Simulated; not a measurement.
# Zn4SeS3: from a guess to a relaxed structure, part 2 of 3

Where does this trial cell of Zn4SeS3 go when cell and atoms are let free?

DFT PBE, scalar-relativistic, plane waves, PAW. Earlier steps stand in the parts before.

## (4) Full relaxation

The end of the coarse run is made exact in the group found at a tolerance of 0.06 Å and reduced to its primitive cell.

input.yaml

```yaml
crystal:
  lattice:
    - [3.9074358211, 0.0, 0.0]
    - [0.0, 3.9074358211, 0.0]
    - [0.0, 0.0, 10.9707338608]
  atoms:
    - { symbol: Zn, position: [0.5, 0.0, 0.6347377174] }
    - { symbol: Zn, position: [0.0, 0.5, 0.8784243899] }
    - { symbol: Zn, position: [0.5, 0.0, 0.1215756101] }
    - { symbol: Zn, position: [0.0, 0.5, 0.3652622826] }
    - { symbol: Se, position: [0.5, 0.5, 0.5] }
    - { symbol: S, position: [0.0, 0.0, 0.7567383526] }
    - { symbol: S, position: [0.5, 0.5, 0.0] }
    - { symbol: S, position: [0.0, 0.0, 0.2432616474] }
basis:
  ecutwfc: 420
kpoints:
  mp_grid: { grid: [8, 8, 4] }
hamiltonian:
  xc: pbe
scf:
  occupations: { method: gaussian, width: 0.02 }
output:
  forces: true
  stress: true
  eigenvalues: true
  write_density: true
  write_potential: true
  elf: true
  volumetric_format: npy
relax:
  adjacent_minimum: "off"
  f_tol: 0.01
  max_steps: 80
  cell: { stress_tol: 0.05 }
```

Command:

```sh
dft run input.yaml --threads 1 --pin off --max-ram 2560MiB --backend cpu --events-out ev --progress --plain --runs-dir out
```

The log of the run:

```text
Warning: RAYON_NUM_THREADS=1 ignored (pool sized by the plan → 1); use --threads N
Engine: dft, x86_64-unknown-linux-gnu
Pseudopotentials: kind: paw
Pseudopotential: Zn, paw, valence charge 12, recommended cutoff 420 eV (normal), Zn.paw
Pseudopotential: Se, paw, valence charge 16, recommended cutoff 420 eV (normal), Se.paw
Pseudopotential: S, paw, valence charge 6, recommended cutoff 420 eV (normal), S.paw
Functional definition: PBE
  parameter kappa = 0.804
  parameter beta = 0.06672455060314922
  exchange = pbe_x(kappa = kappa, mu = beta*pi^2/3)
  correlation = pbe_c(beta = beta)
Crystal: 8 atoms, lattice volume = 167.502 Å³
Basis set: ecut = 420 eV, 3325 PW (Γ), exchange–correlation on 54×54×150 points (8 copies of the dense FFT grid, shifted against one another)
Bands: 50, of which v1, the nominal top of the filled ones, is band 41 counted from 1 (40 counted from 0)
Symmetry: 8 space group operations
Space group: P-4m2 (ITA 115), of the structure as read, at distance tolerance 5.5e-5 Å
k-points: 45 of 256 (time reversal used)
Non-local potential: Zn, projectors of the file, l = 0: 2, l = 1: 2, l = 2: 3, l = 3: 1
Non-local potential: Se, projectors of the file, l = 0: 2, l = 1: 2, l = 2: 3, l = 3: 1
Non-local potential: S, projectors of the file, l = 0: 2, l = 1: 2, l = 2: 2
PAW form: soft (Blöchl's): semilocal exchange-correlation on the pseudo side does not see the compensation charge
PAW one-centre angular grid: Zn, 590 points (default); XC on 64 Gauss nodes
PAW one-centre angular grid: Se, 590 points (default); XC on 64 Gauss nodes
PAW one-centre angular grid: S, 110 points (default); XC on 64 Gauss nodes
Initial density: superposition of atomic densities (neutral atoms: chi_scale 0, normalization atom), corrected by the library's trained network
Initial wavefunctions: pseudopotential atomic-orbital guess
Functional: x = pbe(κ = 0.804, μ = 0.2195149727645171), c = pbe(β = 0.06672455060314922)
SCF iter   1: F=—  HF=-21457.683478 eV  |F-HF|=—  |Δ(HF+E_count)|=         —  Δρ=7.36e-4  dr2=1.93e-3  ethr=1.77e-3  ⟨swp⟩=8.7  Hψ=10179  notcnv=0  defer=6
preconditioner: auto → Resta (q_TF=auto, 2.422 Å⁻¹)  ε∞=6.2  [insulator: Δε(μ)=1.708 eV  Ē_g=10.676 eV  σ=0.020 eV  W_gap=1.00  n_scr=48 (ndim 8)  ℏωp=24.3 eV  f_vac=0.053  D(μ)=0.00/eV (n_scr^D=0)  ε∞_Penn≈6.2]
SCF iter   2: F=—  HF=-21457.683119 eV  |F-HF|=—  |Δ(HF+E_count)|=   3.60e-4  Δρ=4.51e-4  dr2=5.63e-4  ethr=2.35e-6  ⟨swp⟩=2.0  Hψ=4557  notcnv=0  defer=73
SCF iter   3: F=—  HF=-21457.683227 eV  |F-HF|=—  |Δ(HF+E_count)|=   1.08e-4  Δρ=3.11e-4  dr2=8.59e-5  ethr=6.87e-7  ⟨swp⟩=2.0  Hψ=3974  notcnv=0  defer=73
SCF iter   4: F=—  HF=-21457.683162 eV  |F-HF|=—  |Δ(HF+E_count)|=   6.49e-5  Δρ=8.20e-5  dr2=1.18e-5  ethr=1.05e-7  ⟨swp⟩=2.0  Hψ=3965  notcnv=0  defer=73
SCF iter   5: F=—  HF=-21457.683321 eV  |F-HF|=—  |Δ(HF+E_count)|=   1.59e-4  Δρ=3.66e-5  dr2=3.69e-6  ethr=1.44e-8  ⟨swp⟩=2.0  Hψ=3965  notcnv=0  defer=73
SCF iter   6: F=—  HF=-21457.683323 eV  |F-HF|=—  |Δ(HF+E_count)|=   1.75e-6  Δρ=1.67e-5  dr2=8.34e-7  ethr=4.51e-9  ⟨swp⟩=2.0  Hψ=3965  notcnv=0  defer=73
SCF iter   7: F=-21457.683324 eV  HF=-21457.683324 eV  |F-HF|=1.21e-7  |Δ(HF+E_count)|=   7.49e-7  Δρ=5.60e-6  dr2=8.77e-8  ethr=1.22e-10  ⟨swp⟩=10.9  Hψ=16924  notcnv=0
SCF 1 converged in 7 iterations: F = -21457.683324 eV  dr2 = 8.77e-8
relax step   1: F+E_penalty+E_count = -21457.68332379 eV  Δ(F+E_penalty+E_count) = +0.000e0 eV  max|allowed force component| = 4.147e-2 eV/Å  Δτ_max = 0.0000 Å  P = +0.115 GPa  Ω = 167.502 Å³  (7 SCF iters, dr2 threshold 1.00e-7 eV, accepted)
Crystal: 8 atoms, lattice volume = 167.723 Å³
Initial density: handed on by an earlier stage of this run
Initial wavefunctions: those handed on with the density
iter 1 solved again at ethr=1.38e-7 eV; its pass at ethr=3.10e-3 eV (dr2=1.14e-4 eV) is discarded
SCF iter   1: F=—  HF=-21457.683957 eV  |F-HF|=—  |Δ(HF+E_count)|=         —  Δρ=3.20e-4  dr2=1.12e-4  ethr=1.38e-7  ⟨swp⟩=3.3  Hψ=11160  notcnv=0
preconditioner: auto → Resta (q_TF=auto, 2.422 Å⁻¹)  ε∞=6.2  [insulator: Δε(μ)=1.705 eV  Ē_g=10.666 eV  σ=0.020 eV  W_gap=1.00  n_scr=48 (ndim 8)  ℏωp=24.3 eV  f_vac=0.051  D(μ)=0.00/eV (n_scr^D=0)  ε∞_Penn≈6.2]
SCF iter   2: F=—  HF=-21457.684100 eV  |F-HF|=—  |Δ(HF+E_count)|=   1.42e-4  Δρ=1.72e-4  dr2=3.84e-5  ethr=1.37e-7  ⟨swp⟩=1.0  Hψ=2250  notcnv=0
SCF iter   3: F=—  HF=-21457.684099 eV  |F-HF|=—  |Δ(HF+E_count)|=   8.98e-7  Δρ=4.82e-5  dr2=4.01e-6  ethr=4.68e-8  ⟨swp⟩=2.0  Hψ=3589  notcnv=0
SCF iter   4: F=—  HF=-21457.684099 eV  |F-HF|=—  |Δ(HF+E_count)|=   2.28e-8  Δρ=3.45e-5  dr2=1.58e-6  ethr=4.90e-9  ⟨swp⟩=2.0  Hψ=3690  notcnv=0
SCF iter   5: F=—  HF=-21457.684099 eV  |F-HF|=—  |Δ(HF+E_count)|=   3.29e-7  Δρ=1.33e-5  dr2=2.95e-7  ethr=1.93e-9  ⟨swp⟩=2.0  Hψ=3378  notcnv=0
SCF iter   6: F=-21457.684099 eV  HF=-21457.684099 eV  |F-HF|=2.00e-9  |Δ(HF+E_count)|=   1.74e-8  Δρ=3.94e-6  dr2=3.13e-8  ethr=2.67e-10  ⟨swp⟩=9.3  Hψ=15746  notcnv=0
SCF 2 converged in 6 iterations: F = -21457.684099 eV  dr2 = 3.13e-8
relax step   2: F+E_penalty+E_count = -21457.68409856 eV  Δ(F+E_penalty+E_count) = -7.748e-4 eV  max|allowed force component| = 9.661e-3 eV/Å  Δτ_max = 0.0038 Å  P = +0.025 GPa  Ω = 167.723 Å³  energy of the carried Pulay correction = -8.319e-5 eV  (6 SCF iters, dr2 threshold 2.19e-7 eV, accepted)
Crystal: 8 atoms, lattice volume = 167.784 Å³
iter 1 solved again at ethr=1.59e-8 eV; its pass at ethr=3.10e-3 eV (dr2=1.30e-5 eV) is discarded
SCF iter   1: F=—  HF=-21457.683992 eV  |F-HF|=—  |Δ(HF+E_count)|=         —  Δρ=9.05e-5  dr2=1.34e-5  ethr=1.59e-8  ⟨swp⟩=3.0  Hψ=11443  notcnv=0
preconditioner: auto → Resta (q_TF=auto, 2.421 Å⁻¹)  ε∞=6.2  [insulator: Δε(μ)=1.697 eV  Ē_g=10.664 eV  σ=0.020 eV  W_gap=1.00  n_scr=48 (ndim 8)  ℏωp=24.3 eV  f_vac=0.051  D(μ)=0.00/eV (n_scr^D=0)  ε∞_Penn≈6.2]
SCF iter   2: F=—  HF=-21457.684147 eV  |F-HF|=—  |Δ(HF+E_count)|=   1.56e-4  Δρ=5.33e-5  dr2=5.06e-6  ethr=1.59e-8  ⟨swp⟩=1.0  Hψ=2250  notcnv=0
SCF iter   3: F=—  HF=-21457.684148 eV  |F-HF|=—  |Δ(HF+E_count)|=   4.68e-7  Δρ=1.75e-5  dr2=4.06e-7  ethr=6.17e-9  ⟨swp⟩=2.3  Hψ=3913  notcnv=0
SCF iter   4: F=—  HF=-21457.684148 eV  |F-HF|=—  |Δ(HF+E_count)|=   8.61e-8  Δρ=9.11e-6  dr2=1.02e-7  ethr=4.95e-10  ⟨swp⟩=2.0  Hψ=4095  notcnv=0
SCF iter   5: F=-21457.684148 eV  HF=-21457.684148 eV  |F-HF|=7.69e-9  |Δ(HF+E_count)|=   1.19e-8  Δρ=2.53e-6  dr2=1.21e-8  ethr=1.84e-11  ⟨swp⟩=6.6  Hψ=14583  notcnv=0
SCF 3 converged in 5 iterations: F = -21457.684148 eV  dr2 = 1.21e-8
relax step   3: F+E_penalty+E_count = -21457.68414762 eV  Δ(F+E_penalty+E_count) = -4.905e-5 eV  max|allowed force component| = 1.012e-3 eV/Å  Δτ_max = 0.0008 Å  P = +0.001 GPa  Ω = 167.784 Å³  energy of the carried Pulay correction = -1.061e-4 eV  (5 SCF iters, dr2 threshold 1.51e-8 eV, accepted)
Initial wavefunctions: pseudopotential atomic-orbital guess (no wavefunctions were taken with the density)
iter 1 solved again at ethr=4.45e-8 eV; its pass at ethr=3.10e-3 eV (dr2=3.65e-5 eV) is discarded
SCF iter   1: F=—  HF=-21457.683287 eV  |F-HF|=—  |Δ(HF+E_count)|=         —  Δρ=1.46e-4  dr2=7.68e-7  ethr=4.45e-8  ⟨swp⟩=3.1  Hψ=16670  notcnv=0  defer=1
SCF iter   2: F=—  HF=-21457.684040 eV  |F-HF|=—  |Δ(HF+E_count)|=   7.53e-4  Δρ=7.36e-5  dr2=2.03e-7  ethr=9.36e-10  ⟨swp⟩=2.0  Hψ=3734  notcnv=0
SCF iter   3: F=—  HF=-21457.684245 eV  |F-HF|=—  |Δ(HF+E_count)|=   2.05e-4  Δρ=3.58e-6  dr2=9.35e-9  ethr=2.48e-10  ⟨swp⟩=2.0  Hψ=3823  notcnv=0
SCF iter   4: F=—  HF=-21457.684245 eV  |F-HF|=—  |Δ(HF+E_count)|=   1.59e-7  Δρ=9.25e-7  dr2=1.12e-9  ethr=1.14e-11  ⟨swp⟩=2.0  Hψ=3707  notcnv=0
SCF iter   5: F=—  HF=-21457.684245 eV  |F-HF|=—  |Δ(HF+E_count)|=   3.77e-9  Δρ=3.55e-7  dr2=3.71e-10  ethr=1.37e-12  ⟨swp⟩=2.0  Hψ=3563  notcnv=0
SCF iter   6: F=-21457.684245 eV  HF=-21457.684245 eV  |F-HF|=3.27e-11  |Δ(HF+E_count)|=  5.86e-10  Δρ=1.11e-7  dr2=4.45e-11  ethr=1.00e-12  ⟨swp⟩=5.1  Hψ=11700  notcnv=0
SCF 4 converged in 6 iterations: F = -21457.684245 eV  dr2 = 4.45e-11
relax step   4: F+E_penalty+E_count = -21457.68424524 eV  Δ(F+E_penalty+E_count) = -9.762e-5 eV  max|allowed force component| = 1.039e-3 eV/Å  Δτ_max = 0.0000 Å  P = +0.001 GPa  Ω = 167.784 Å³  stress off target by 2.04e-3 GPa  SCF on the basis re-selected at this cell (its energy is not comparable with the rows above)  (6 SCF iters)
basis re-selected at this cell: Δ(F+E_penalty+E_count) = -9.762e-5 eV, ΔP = +0.000 GPa vs the last step (what re-selecting the basis moved, of the pressure what is left beyond the Pulay correction that the steps carried, after the strain that the cell walked since its last selection, with what the two solves' SCF thresholds leave and, on support functions, any second-order correction that the steps lacked; it is no measure of the basis error at this ecutwfc). This SCF's stress stands 2.04e-3 GPa from its target on what of the cell is left free (relax.cell.stress_tol is 5.00e-2 GPa) and its largest allowed force component is 1.04e-3 eV/Å (relax.f_tol is 1.00e-2 eV/Å): within both
SCF converged after 6 iterations
Free energy (F): -21457.684245 eV
Harris-Foulkes:  -21457.684245 eV  (|F-HF|=3.27e-11)
Internal energy: -21457.684245 eV  (E = F + TS)
E sigma→0 (E₀):  -21457.684245 eV
Fermi energy:    6.670020 eV
--- Per-component energies (eV) ---
  E_band       = -387.754702
  E_kinetic    = 962.637851
  E_local      = -11091.545328  (includes V_loc(G=0)·N_el)
  E_nonlocal   = 1947.361439
  E_hartree    = 4873.986479
  E_xc         = -943.326261
  E_vxc        = -567.102736  (∫ρ·V_xc dr)
  E_paw        = -11025.977201  (= ΣΔE_a)
  E_vpaw       = -1387.077066  (= ΣTr[D̂ρ^β])
  E_aug_tail   = -0.001972  (compensation charges beyond the density's cutoff)
  E_ewald      = -6180.819252
  E_smearing   = -0.000000  (= −TS)
  E_closure    = -0.000000  (closes the sum)
  Σ components = -21457.684245   (vs F -21457.684245, Δ=0.00e0)
--- Forces (eV/Å), atoms counted from 1 ---
  atom   1  Zn     0.00000000    -0.00000000     0.00103858
  atom   2  Zn     0.00000000    -0.00000000     0.00074847
  atom   3  Zn     0.00000000    -0.00000000    -0.00074847
  atom   4  Zn     0.00000000    -0.00000000    -0.00103858
  atom   5  Se    -0.00000000     0.00000000     0.00000000
  atom   6  S     -0.00000000     0.00000000    -0.00040755
  atom   7  S     -0.00000000     0.00000000     0.00000000
  atom   8  S     -0.00000000     0.00000000     0.00040755
  max |Σ_I F_I| component: 1.46e-16 eV/Å
--- Stress (GPa, compression-positive) ---
        0.002038      -0.000000       0.000000
       -0.000000       0.002038      -0.000000
        0.000000      -0.000000      -0.001224
  P = ⅓ Tr σ = 0.0010 GPa (0.010 kbar)
--- Band table (eV; the first three rows and the last of 45) ---
  k-point 0: bands = ["-40.7221", "-40.7214", "-40.7214", "-40.7056", "-40.7014", "-7.2591", "-6.7474", "-6.7270", "-6.1227", "-0.6016", "-0.5905", "-0.5663", "-0.5663", "-0.5637", "-0.4896", "-0.4435", "-0.4435", "-0.3941", "-0.3941", "-0.2435", "-0.2435", "-0.1575", "-0.1329", "-0.1210", "-0.1133", "-0.0881", "-0.0714", "-0.0486", "0.0883", "1.2380", "3.1263", "3.1327", "3.5598", "3.5598", "4.3863", "4.3863", "4.7257", "4.7257", "5.7332", "5.8217", "5.8217", "7.5182", "9.0983", "9.5949", "9.9492", "9.9917", "10.2175", "10.3043", "11.9983", "11.9983"]
  k-point 1: bands = ["-40.7221", "-40.7214", "-40.7214", "-40.7056", "-40.7014", "-7.2233", "-6.9436", "-6.5159", "-6.1738", "-0.5995", "-0.5864", "-0.5668", "-0.5607", "-0.5607", "-0.4895", "-0.4723", "-0.4723", "-0.3581", "-0.3581", "-0.2566", "-0.2566", "-0.1475", "-0.1222", "-0.1199", "-0.1170", "-0.0926", "-0.0658", "-0.0508", "0.0270", "1.4212", "2.4592", "3.6122", "3.6122", "3.8548", "4.1712", "4.1712", "4.9705", "4.9705", "5.3400", "5.7327", "5.7327", "7.9460", "9.1668", "9.4967", "9.6106", "9.8524", "10.0792", "10.7474", "11.8050", "12.1591"]
  k-point 2: bands = ["-40.7221", "-40.7214", "-40.7214", "-40.7056", "-40.7014", "-7.1423", "-7.0840", "-6.3246", "-6.3063", "-0.5974", "-0.5794", "-0.5728", "-0.5532", "-0.5532", "-0.4929", "-0.4929", "-0.4894", "-0.3227", "-0.3227", "-0.2792", "-0.2792", "-0.1320", "-0.1260", "-0.1186", "-0.0962", "-0.0823", "-0.0584", "-0.0581", "-0.0561", "1.8324", "1.9071", "3.6947", "3.6947", "3.9980", "3.9980", "4.5816", "4.6445", "5.1909", "5.1909", "5.5965", "5.5965", "8.6907", "8.8039", "9.3296", "9.4276", "9.8346", "9.9741", "11.2691", "11.3493", "12.5924"]
  k-point 44: bands = ["-40.7219", "-40.7215", "-40.7215", "-40.7049", "-40.7016", "-6.1468", "-6.1427", "-6.1410", "-6.0448", "-0.5236", "-0.5236", "-0.4510", "-0.4510", "-0.2933", "-0.2883", "-0.2768", "-0.2608", "-0.2521", "-0.2521", "-0.2074", "-0.2074", "-0.0790", "-0.0790", "-0.0704", "-0.0704", "0.1484", "0.1518", "0.1588", "0.1803", "1.1415", "1.1415", "1.3304", "1.3304", "3.2450", "3.2633", "3.3138", "3.3138", "3.3324", "3.4260", "3.4260", "3.6322", "9.7549", "9.9754", "10.0137", "10.0688", "10.3126", "10.3126", "10.5158", "10.5158", "15.0356"]
--- Relaxed structure (3 steps of the walk, 3 accepted, 1 SCFs on fresh bases) ---
  F+E_penalty+E_count = -21457.68424524 eV   max|allowed force component| = 1.039e-3 eV/Å   (the final SCF, on the basis selected at the relaxed cell)
  cell:  # Å, volume = 167.7843 Å³
    - [3.9006319356118864, -3.412970639932015e-35, 3.071673575938813e-34]
    - [-3.412970639932015e-35, 3.9006319356118864, 0.0]
    - [8.624201356527958e-34, 0.0, 11.027611861338084]
  atoms:
    - { symbol: Zn, position: [0.5, -6.681911775230489e-52, 0.6351249047210735] }
    - { symbol: Zn, position: [-2.560709470944695e-35, 0.5, 0.8785220944062727] }
    - { symbol: Zn, position: [0.5, -6.681911775230489e-52, 0.12147790559372754] }
    - { symbol: Zn, position: [-1.6365436468443534e-35, 0.5, 0.3648750952789267] }
    - { symbol: Se, position: [0.5, 0.5, 0.5000000000000001] }
    - { symbol: S, position: [-1.9445989215444694e-35, -2.5737787947340145e-85, 0.7568187095407275] }
    - { symbol: S, position: [0.5, 0.5, 4.941338411095333e-21] }
    - { symbol: S, position: [3.6003960230575697e-35, -1.9303340960505108e-85, 0.24318129045927298] }
```

It took 74 s on 1 thread of Intel Xeon 6975P-C (Granite Rapids), shared host; peak memory 0.6 GiB.

Relaxation path:

```csv
step,energy from step 1 (eV/cell),largest force component (eV/Å),pressure (GPa),volume (Å³)
1,0.0000,0.0415,0.11,167.50
2,-0.0008,0.0097,0.03,167.72
3,-0.0008,0.0010,0.00,167.78
4,-0.0009,0.0010,0.00,167.78
```

Step 1 is the start. Step 4 repeats the geometry before it on a plane-wave basis chosen anew for that cell, so its energy need not be comparable with the rows above.

|  | before | after | change |
| --- | --- | --- | --- |
| a (Å) | 3.907 | 3.901 | -0.2 % |
| b (Å) | 3.907 | 3.901 | -0.2 % |
| c (Å) | 10.971 | 11.028 | +0.5 % |
| volume (Å³/atom) | 20.94 | 20.97 | +0.2 % |
| shortest distance (Å) | 2.366 | 2.366 | 0.0 % |
| space group (0.01 Å) | P-4m2 | P-4m2 | same |

Forces and stress were held to the start's 8 operations: a distortion of lower symmetry was not tested.

Density in a lattice plane of the grid's cell (edges 3.90 and 11.03 Å, at 0.500 of the third edge), which holds Zn and Se and S.

Values in e/Å³, 12 rows by 6 columns:
```
 9.02  0.89  0.48  0.65  0.48  0.89
 5.14  0.67  0.09  0.05  0.09  0.67
 0.08  0.06  0.02  0.01  0.02  0.06
 0.02  0.02  0.04  0.06  0.04  0.02
 0.03  0.08  0.36  0.73  0.36  0.08
 0.06  0.27  2.63 45.31  2.63  0.27
 3.01  0.63  0.50  0.73  0.50  0.63
14.56  1.02  0.11  0.06  0.11  1.02
 0.15  0.08  0.03  0.01  0.03  0.08
 0.02  0.02  0.03  0.05  0.03  0.02
 0.01  0.07  0.33  0.65  0.33  0.07
 0.14  0.26  1.06 -0.03  1.06  0.26
```
Columns run along the first of these edges and rows up along the second, over one cell in 6 and 12 even steps from the bottom left corner. Atoms in the plane (fractional): Zn at (1.00, 0.88), Zn at (1.00, 0.36), Se at (0.50, 0.50), S at (0.50, 0.00).

ELF in the same plane.

Ten even steps from '0' (0.00) to '9' (0.87):
```
12797972
00278720
00122210
11100011
11000001
00000000
00023200
01478741
03787873
15861685
22897982
01378731
00223220
12100012
11000001
00000000
00012100
00478740
02887882
14960694
```
Columns run along the first of these edges and rows up along the second, over one cell in 8 and 20 even steps from the bottom left corner. Atoms in the plane (fractional): Zn at (1.00, 0.88), Zn at (1.00, 0.36), Se at (0.50, 0.50), S at (0.50, 0.00).

Both are smooth fields of the valence electrons: close to the nuclei they are not physical.

The highest ELF values outside the cores: 0.90 on the S–Zn line, 0.8 Å from S; 0.89 in the shell around S, 0.7 Å from S; 0.83 on the Se–Zn line, 0.9 Å from Se.

(Continued in part 3 of 3.)
